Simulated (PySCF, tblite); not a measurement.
# C₄H₁₃AsSSi₂: geometry, infrared bands and NMR shifts

What infrared bands and NMR shifts should C₄H₁₃AsSSi₂ (`C=CC[SiH2]S[Si@H](C)[AsH2]`) show?

Programs: tblite 0.8.0 and PySCF 2.14.0, with density-fitted response routines of our own. Each step states its level of theory. These are calculated values for one molecule in the gas phase, unless marked as measured. Atoms count from 0, in the outputs and in this text.

## 1. The starting structure

21 atoms, charge 0, multiplicity 1; geometry from: force field or distance geometry start.

Bonds of the start (Å): C0–C1 1.35, C1–C2 1.50, C2–Si3 1.87, Si3–S4 2.15, S4–Si5 2.16, Si5–C6 1.87, Si5–As7 2.31, C0–H8 1.08, C0–H9 1.08, C1–H10 1.08, C2–H11 1.12, C2–H12 1.10, Si3–H13 1.47, Si3–H14 1.48, Si5–H15 1.46, C6–H16 1.12, C6–H17 1.11, C6–H18 1.11, As7–H19 1.56, As7–H20 1.57.

## 2. Optimising the geometry with GFN2-xTB

Job settings and geometry (Å):

```
{"job": {"kind": "relax", "xc": "GFN2-xTB", "basis": "xTB"}, "charge": 0, "multiplicity": 1}
C      3.822200     0.441400     0.323800
C      2.734600     0.570100    -0.471100
C      1.919500    -0.625200    -0.853600
Si     0.898900    -1.244800     0.583700
S     -0.251200     0.344800     1.467100
Si    -1.745200     0.323300    -0.093000
C     -2.809800     1.846100     0.073700
As    -3.067000    -1.559800     0.129800
H      4.406200     1.316800     0.581200
H      4.108500    -0.524500     0.720500
H      2.474500     1.542400    -0.854100
H      1.211200    -0.329700    -1.667300
H      2.557500    -1.434400    -1.227700
H      0.028400    -2.348400     0.147800
H      1.815600    -1.766900     1.615400
H     -1.115800     0.340300    -1.406600
H     -3.298400     1.845200     1.076400
H     -3.587100     1.832000    -0.715700
H     -2.182000     2.754000    -0.019500
H     -4.158000    -0.969600    -0.819500
H     -3.771600    -0.986000     1.408200
```

Run with:

```sh
$ OMP_NUM_THREADS=1 python probes_run.py task.json out
```

One launch serves the whole session: the jobs run in the order shown.

Standard output:

```text
step      E/eV     max force
  0    -660.25035    2.161
  1    -660.36303    1.678
  2    -660.42303    0.448
  3    -660.45264    0.337
  4    -660.47663    0.419
  5    -660.48886    0.402
  6    -660.50056    0.212
  7    -660.50507    0.155
  8    -660.50789    0.148
  9    -660.51034    0.159
 10    -660.51352    0.164
 11    -660.51704    0.174
 12    -660.52049    0.159
 13    -660.52366    0.128
 14    -660.52677    0.130
 15    -660.52971    0.125
 16    -660.53243    0.135
 17    -660.53495    0.135
 18    -660.53729    0.121
 19    -660.53942    0.114
 20    -660.54141    0.110
 21    -660.54351    0.102
 22    -660.54607    0.165
 23    -660.54919    0.191
 24    -660.55221    0.140
 25    -660.55438    0.090
 26    -660.55592    0.081
 27    -660.55746    0.090
 28    -660.55918    0.106
 29    -660.56073    0.089
 30    -660.56184    0.067
 31    -660.56266    0.065
 32    -660.56349    0.063
 33    -660.56440    0.073
 34    -660.56527    0.071
 35    -660.56609    0.058
 36    -660.56700    0.067
 37    -660.56801    0.073
 38    -660.56900    0.086
 39    -660.56976    0.061
 40    -660.57034    0.051
 41    -660.57095    0.057
 42    -660.57181    0.088
 43    -660.57296    0.107
 44    -660.57421    0.087
 45    -660.57531    0.075
 46    -660.57624    0.068
 47    -660.57720    0.093
 48    -660.57825    0.085
 49    -660.57925    0.058
 50    -660.58002    0.051
 51    -660.58061    0.077
 52    -660.58114    0.081
 53    -660.58168    0.056
 54    -660.58225    0.065
 55    -660.58291    0.074
 56    -660.58373    0.104
 57    -660.58487    0.106
 58    -660.58567    0.077
 59    -660.58651    0.061
 60    -660.58723    0.076
 61    -660.58805    0.099
 62    -660.58890    0.088
 63    -660.58970    0.068
 64    -660.59023    0.095
 65    -660.59102    0.070
 66    -660.59169    0.068
 67    -660.59254    0.044
 68    -660.59290    0.043
 69    -660.59341    0.041
 70    -660.59380    0.050
 71    -660.59421    0.041
 72    -660.59453    0.039
 73    -660.59480    0.033
 74    -660.59504    0.037
 75    -660.59524    0.030
 76    -660.59538    0.021
 77    -660.59548    0.017
 78    -660.59556    0.022
 79    -660.59565    0.022
 80    -660.59577    0.027
 81    -660.59589    0.025
 82    -660.59598    0.019
 83    -660.59604    0.018
 84    -660.59610    0.019
 85    -660.59619    0.024
 86    -660.59632    0.033
 87    -660.59649    0.037
 88    -660.59667    0.034
 89    -660.59681    0.032
 90    -660.59694    0.028
 91    -660.59707    0.031
 92    -660.59724    0.035
 93    -660.59740    0.027
 94    -660.59757    0.032
 95    -660.59775    0.034
 96    -660.59797    0.042
 97    -660.59820    0.045
 98    -660.59837    0.037
 99    -660.59850    0.038
100    -660.59863    0.030
101    -660.59880    0.035
102    -660.59901    0.047
103    -660.59922    0.046
104    -660.59941    0.047
105    -660.59961    0.040
106    -660.59985    0.048
107    -660.60014    0.036
108    -660.60045    0.098
109    -660.60076    0.055
110    -660.60105    0.037
111    -660.60125    0.038
112    -660.60150    0.036
113    -660.60176    0.043
114    -660.60199    0.032
115    -660.60219    0.036
116    -660.60237    0.044
117    -660.60261    0.050
118    -660.60307    0.061
119    -660.60353    0.059
120    -660.60401    0.044
121    -660.60442    0.040
122    -660.60480    0.049
123    -660.60515    0.053
124    -660.60554    0.050
125    -660.60599    0.049
126    -660.60629    0.105
127    -660.60675    0.066
128    -660.60717    0.048
129    -660.60772    0.039
130    -660.60792    0.042
131    -660.60815    0.035
132    -660.60833    0.021
133    -660.60846    0.025
134    -660.60855    0.025
135    -660.60868    0.032
136    -660.60882    0.030
137    -660.60896    0.032
138    -660.60910    0.034
139    -660.60924    0.036
140    -660.60940    0.036
141    -660.60958    0.031
142    -660.60976    0.034
143    -660.60995    0.044
144    -660.61015    0.035
145    -660.61051    0.039
146    -660.61075    0.034
147    -660.61110    0.032
148    -660.61135    0.039
149    -660.61168    0.054
150    -660.61221    0.069
151    -660.61314    0.100
152    -660.61442    0.102
153    -660.61564    0.082
154    -660.61648    0.089
155    -660.61702    0.073
156    -660.61812    0.063
157    -660.61960    0.069
158    -660.62061    0.086
159    -660.62185    0.084
160    -660.62325    0.097
161    -660.62593    0.086
162    -660.62839    0.247
163    -660.62822    0.281
164    -660.63456    0.247
165    -660.62945    0.402
166    -660.63914    0.123
167    -660.64073    0.187
168    -660.64349    0.137
169    -660.64535    0.099
170    -660.64819    0.104
171    -660.65227    0.128
172    -660.65434    0.128
173    -660.65689    0.104
174    -660.65911    0.089
175    -660.66030    0.090
176    -660.66132    0.100
177    -660.66246    0.074
178    -660.66367    0.056
179    -660.66453    0.049
180    -660.66522    0.049
181    -660.66577    0.055
182    -660.66634    0.052
183    -660.66688    0.048
184    -660.66733    0.045
185    -660.66773    0.046
186    -660.66826    0.044
187    -660.66894    0.044
188    -660.66948    0.045
189    -660.66984    0.038
190    -660.67006    0.036
191    -660.67025    0.038
192    -660.67046    0.033
193    -660.67066    0.026
194    -660.67081    0.025
195    -660.67096    0.025
196    -660.67115    0.029
197    -660.67135    0.031
198    -660.67151    0.028
199    -660.67162    0.020
200    -660.67170    0.018
201    -660.67175    0.014
202    -660.67179    0.016
203    -660.67182    0.016
204    -660.67187    0.018
205    -660.67193    0.019
206    -660.67198    0.015
207    -660.67202    0.015
208    -660.67206    0.014
209    -660.67209    0.015
210    -660.67213    0.013
211    -660.67215    0.009
```

Along the way: (not every step is listed)

```csv
step,energy from step 0 (eV),largest force (eV/Å)
0,0.0000,2.1615
1,-0.1127,1.6784
2,-0.1727,0.4480
3,-0.2023,0.3373
4,-0.2263,0.4188
5,-0.2385,0.4019
6,-0.2502,0.2116
7,-0.2547,0.1545
8,-0.2575,0.1478
27,-0.3071,0.0896
46,-0.3259,0.0681
65,-0.3407,0.0705
84,-0.3457,0.0194
103,-0.3489,0.0462
122,-0.3544,0.0493
141,-0.3592,0.0307
160,-0.3729,0.0968
179,-0.4142,0.0494
198,-0.4212,0.0279
206,-0.4216,0.0154
207,-0.4217,0.0152
208,-0.4217,0.0136
209,-0.4217,0.0148
210,-0.4218,0.0126
211,-0.4218,0.0092
```

Close pairs (by a distance rule), those that changed most:

```csv
bond,before (Å),after (Å),change (Å)
As7–H20,1.568,1.499,-0.070
As7–H19,1.562,1.500,-0.062
C2–Si3,1.869,1.911,+0.042
Si5–C6,1.865,1.902,+0.036
C0–C1,1.353,1.321,-0.032
Si5–As7,2.311,2.343,+0.032
C6–H16,1.115,1.088,-0.028
S4–Si5,2.160,2.184,+0.023
```

The end geometry stands in the next job.

## 3. Harmonic vibrations with GFN2-xTB

Job settings and geometry (Å):

```
{"job": {"kind": "ir", "xc": "GFN2-xTB", "basis": "xTB"}, "charge": 0, "multiplicity": 1}
C      3.852835     0.224214    -0.499806
C      2.532677     0.234235    -0.541204
C      1.677778    -0.976586    -0.411122
Si     0.834215    -1.040923     1.302403
S     -0.358307     0.694431     1.655547
Si    -1.614872     0.808070    -0.126716
C     -3.127387     1.826991     0.412529
As    -2.133458    -1.298364    -1.012577
H      4.434179     1.126482    -0.577239
H      4.407625    -0.694030    -0.392829
H      1.998926     1.170563    -0.644039
H      0.911710    -0.976050    -1.194410
H      2.281721    -1.874357    -0.539347
H     -0.040974    -2.219525     1.358851
H      1.813446    -1.006015     2.377040
H     -0.818149     1.593910    -1.088805
H     -3.754050     1.257451     1.094959
H     -3.729314     2.094088    -0.451778
H     -2.835021     2.740907     0.919741
H     -3.287969    -0.712152    -1.770741
H     -3.054530    -1.606316     0.129073
```

Standard output:

```text
mode    cm-1     km/mol
  1      30.2      1.13
  2      38.4      0.23
  3      49.3      1.31
  4      72.7      0.75
  5      84.2      0.35
  6      88.3      0.91
  7      98.6      0.44
  8     113.6      2.91
  9     129.6      2.84
 10     152.4      1.72
 11     172.9      7.73
 12     257.8      3.64
 13     322.6     13.68
 14     407.8      3.57
 15     446.3     13.45
 16     476.3    140.86
 17     501.1     72.71
 18     571.6    117.73
 19     581.5     24.39
 20     603.1     13.23
 21     622.6     94.36
 22     650.7     21.70
 23     672.5    165.54
 24     686.9     72.35
 25     746.7    163.32
 26     748.0     56.00
 27     768.8    151.67
 28     797.1    176.39
 29     816.2    184.91
 30     823.6     79.72
 31     884.4     10.80
 32     954.6     18.82
 33    1003.3    153.37
 34    1018.8      8.50
 35    1053.8     23.55
 36    1177.4     39.35
 37    1210.3     11.82
 38    1298.3      3.38
 39    1356.9     16.32
 40    1411.5     10.20
 41    1454.7      3.51
 42    1466.9      0.69
 43    1468.8      2.83
 44    1709.6     27.78
 45    1923.9    749.72
 46    1933.5    453.00
 47    2129.2    287.84
 48    2191.4    300.30
 49    2341.9    221.38
 50    2909.5     71.83
 51    2994.6     21.43
 52    3020.1     20.55
 53    3030.0     19.25
 54    3047.0     14.79
 55    3051.6     38.09
 56    3096.8     30.53
 57    3128.6     39.75
```

Which atoms move in the most intense modes:

```csv
cm⁻¹,km/mol,atoms
672,165.5,"H14 30 %, H13 29 %, H20 15 %"
797,176.4,"H11 25 %, C2 23 %, H12 20 %"
816,184.9,"H18 38 %, H17 19 %, C6 15 %"
1924,749.7,H19 96 %
1934,453.0,H20 96 %
2129,287.8,H15 97 %
2191,300.3,H13 97 %
2342,221.4,H14 97 %
```

## 4. Shielding tensors: PBE0/pcSseg-1

Settings changed since step 3:

```diff
@@ -1,2 +1,2 @@
-{"job": {"kind": "ir", "xc": "GFN2-xTB", "basis": "xTB"}, "charge": 0, "multiplicity": 1}
+{"job": {"kind": "nmr", "xc": "PBE0", "basis": "pcSseg-1"}, "charge": 0, "multiplicity": 1}
 C      3.852835     0.224214    -0.499806
```

Method: GIAO PBE0/pcSseg-1 NMR shielding, non-relativistic, gas phase.

Standard output:

```text
coarse grid: 79328 points
cycle   1  E = -3372.1253432690  dE = -3.088e-01  |g| = 8.228e-01  |ddm| = 4.204e+00
cycle   2  E = -3372.1111228051  dE =  1.422e-02  |g| = 7.136e-01  |ddm| = 1.141e+00
cycle   3  E = -3372.2015194518  dE = -9.040e-02  |g| = 1.179e-01  |ddm| = 7.851e-01
cycle   4  E = -3372.2050538818  dE = -3.534e-03  |g| = 3.249e-02  |ddm| = 1.955e-01
cycle   5  E = -3372.2053557564  dE = -3.019e-04  |g| = 1.182e-02  |ddm| = 5.263e-02
cycle   6  E = -3372.2053909810  dE = -3.522e-05  |g| = 2.778e-03  |ddm| = 1.203e-02
cycle   7  E = -3372.2053929549  dE = -1.974e-06  |g| = 9.227e-04  |ddm| = 3.373e-03
final grid: 163344 points
cycle   8  E = -3372.2054861902  dE =  7.052e-09  |g| = 1.207e-03  |ddm| = 3.260e-03
cycle   9  E = -3372.2054858138  dE =  3.764e-07  |g| = 1.716e-03  |ddm| = 2.323e-03
cycle  10  E = -3372.2054865401  dE = -7.263e-07  |g| = 2.078e-04  |ddm| = 1.368e-03
cycle  11  E = -3372.2054865516  dE = -1.149e-08  |g| = 1.773e-05  |ddm| = 2.051e-04
cycle  12  E = -3372.2054865516  dE = -7.458e-11  |g| = 6.055e-06  |ddm| = 2.984e-05
converged SCF energy = -3372.2054865516

GIAO shielding tensors (ppm)
atom      isotropic    diamagn.    paramagn.     s11        s22        s33       span
  0 C       66.344     251.280    -184.936    -45.350     88.429    155.953    201.303
  1 C       44.003     256.584    -212.581    -81.101     49.257    163.854    244.955
  2 C      159.685     255.018     -95.333    144.654    155.279    179.123     34.470
  3 Si     374.886     881.178    -506.292    322.759    389.459    412.440     89.681
  4 S      789.841    1062.194    -272.353    709.824    795.895    863.802    153.978
  5 Si     345.702     881.015    -535.312    299.842    361.845    375.421     75.579
  6 C      179.124     253.175     -74.051    167.937    176.977    192.457     24.520
  7 As    1940.113    2879.910    -939.797   1797.823   1973.752   2048.765    250.942
  8 H       26.445      28.809      -2.364     23.035     25.130     31.170      8.135
  9 H       26.408      29.948      -3.540     22.607     25.441     31.175      8.567
 10 H       25.315      33.483      -8.168     22.157     23.039     30.751      8.594
 11 H       29.195      33.770      -4.576     24.268     28.145     35.171     10.903
 12 H       29.974      32.442      -2.468     25.699     28.910     35.312      9.613
 13 H       26.581      31.157      -4.576     22.684     25.957     31.103      8.419
 14 H       27.117      30.363      -3.245     22.635     25.103     33.614     10.979
 15 H       26.029      31.332      -5.303     22.393     24.813     30.881      8.488
 16 H       30.977      29.871       1.106     27.014     29.417     36.499      9.484
 17 H       31.192      28.864       2.329     26.307     28.516     38.754     12.447
 18 H       30.807      30.105       0.702     25.332     28.618     38.472     13.140
 19 H       29.871      30.150      -0.279     22.568     24.382     42.664     20.096
 20 H       29.818      30.853      -1.035     22.900     24.983     41.571     18.671
```

Wall time 74 s (1 thread of Arm Neoverse V2, shared host); peak memory 1.1 GiB.

Shifts follow as δ = σ(reference) − σ, with reference shieldings (ppm) from runs at the same level and on the same kind of geometry: 1H TMS 31.72, 13C TMS 186.9, 29Si TMS 349.2, 33S CS2 504, 75As AsH3 1989. The references are single molecules in the gas phase. Shifts against hydride references such as AlH4− lie on their own scale. Atoms listed in one row are averaged.

```csv
atoms,environment,σ (ppm),δ (ppm)
C1,alkene CH,44.0,142.9
C0,terminal =CH2 carbon,66.3,120.6
C2,allylic sp3 CH2 bonded to Si,159.7,27.2
C6,methyl carbon bonded to Si,179.1,7.8
H10,hydrogen on an alkene CH,25.32,6.40
H15,"hydrogen on a silicon bonded to C, As, S",26.03,5.69
H9,hydrogen on a terminal =CH2 carbon,26.41,5.31
H8,hydrogen on a terminal =CH2 carbon,26.44,5.27
H13,"hydrogen on a silicon bonded to C, S",26.58,5.14
H14,"hydrogen on a silicon bonded to C, S",27.12,4.60
H11,hydrogen on an allylic sp3 CH2 bonded to Si,29.19,2.52
"H19, H20",hydrogen on an arsenic bonded to Si,29.84,1.87
H12,hydrogen on an allylic sp3 CH2 bonded to Si,29.97,1.74
"H16, H17, H18",hydrogen on a methyl carbon bonded to Si,30.99,0.72
Si5,"silicon bonded to C, As, S, H",345.7,3.5
Si3,"silicon bonded to C, S, 2 H",374.9,-25.7
S4,sulfur bonded to 2 Si,790,-286
As7,"arsenic bonded to Si, 2 H",1940,49
```

Charges from the same density, by scheme (e):

```csv
atoms,Mulliken,IAO,Hirshfeld,ESP fit
C0,-0.15,-0.33,-0.11,-0.58
C1,-0.24,-0.12,-0.04,0.12
C2,-0.50,-0.54,-0.16,-0.49
Si3,0.59,0.69,0.31,0.34
S4,-0.53,-0.44,-0.18,-0.40
Si5,0.63,0.63,0.28,0.62
C6,-0.60,-0.70,-0.21,-0.83
As7,-0.35,-0.05,0.06,-0.23
```

Mayer bond orders: C0–C1 1.98, C1–C2 1.03, C2–Si3 0.88, Si3–S4 0.96, S4–Si5 0.94, Si5–C6 0.97, Si5–As7 0.93.

Orbitals, density, ELF and potential are computed afterwards from the orbital file.

Frontier orbitals at PBE0/pcSseg-1, with the share of their density that lies nearest to each atom:

```csv
orbital,energy (eV),lies on
HOMO,-7.01,"S4 40 %; C0 14 %; C1, C2 about 8 % each"
LUMO,-0.24,As7 18 %; H19 16 %; Si5 13 %
```

ELF in a plane through or near 10 of the atoms.

Ten even steps from ' ' (0.00) to '@' (1.00):
```
                                                        
                                                        
                                                        
          ....                                          
        **@@@@--    ..                                  
      ::@@@@@@%%  ==@@%%    ..==++      ..--==..        
      ..@@@@@@##  %%@@@@    ::##%%--..::**%%@@**        
        --%%==--**%%@@@@..  --%%%%--++**%%@@@@%%        
      ::##%%..--++==**--    ::++..**..%%**%%##==        
      %%@@@@%%++++++%%::    ..::--##..##----::          
      %%@@@@##  --##::++--    --==--++--                
      ==@@@@..  ++==****==    --%%%%##::                
              **@@@@**++::    --++==++++..              
              %%@@@@==..      ====++%%@@%%::            
              ==@@**..        --++##@@@@@@++            
                              ..--++@@@@%%--            
                                ..::==##==              
                                                        
                                                        
                                                        
```
The map spans 14.2 Å across and 9.9 Å up, centred on the molecule. Atoms in the plane (x, y in Å): C0 (-3.8, 0.9), C1 (-2.5, 0.7), C2 (-1.9, -0.7), Si5 (1.7, 0.4), H8 (-4.2, 1.9), H9 (-4.5, 0.1), H10 (-1.8, 1.5), H12 (-2.6, -1.4), H17 (4.0, 1.3), H20 (2.7, -2.2).

On the surface of density 0.002 e/bohr³ the electrostatic potential runs from -0.95 V near S4 to 1.04 V near H15.

## 5. What came out

| quantity | value |
| --- | --- |
| strongest single infrared mode (GFN2-xTB) | 1924 cm⁻¹, 750 km/mol |
| zero-point energy (GFN2-xTB) | 92.6 kcal/mol |
| 13C shifts against TMS (PBE0/pcSseg-1) | 142.9, 120.6, 27.2, 7.8 ppm |
| 1H shifts against TMS (PBE0/pcSseg-1, means over atoms taken as alike) | 6.40, 5.69, 5.31, 5.27, 5.14, 4.60, 2.52, 1.87, 1.74, 0.72 ppm |
| 29Si shifts against TMS (PBE0/pcSseg-1) | 3.5, -25.7 ppm |
| 33S shifts against CS2 (PBE0/pcSseg-1) | -286 ppm |
| 75As shifts against AsH3 (PBE0/pcSseg-1) | 49 ppm |
| surface potential, least and greatest | -0.95 V and 1.04 V |

**Reading.** The optimisation took 211 steps and gained 0.422 eV; among the close pairs (by a distance rule), As7–H20 changed most, from 1.568 to 1.499 Å. All 57 modes are real, so the xTB geometry is a minimum. The strongest single mode, at 1924 cm⁻¹, moves mainly H19. GFN2-xTB is a fitted tight-binding method: band positions and strengths are rough. Its intensities can rank the bands wrongly. C1 (alkene CH) lies farthest downfield among carbon, at 142.9 ppm; the olefinic region. The most deshielded hydrogen is H10 (hydrogen on an alkene CH), at 6.40 ppm: a vinylic proton, deshielded by the sp2 carbon and the C=C anisotropy. Spin-orbit coupling is left out, which matters for shieldings and couplings at and beside the heavy atoms.
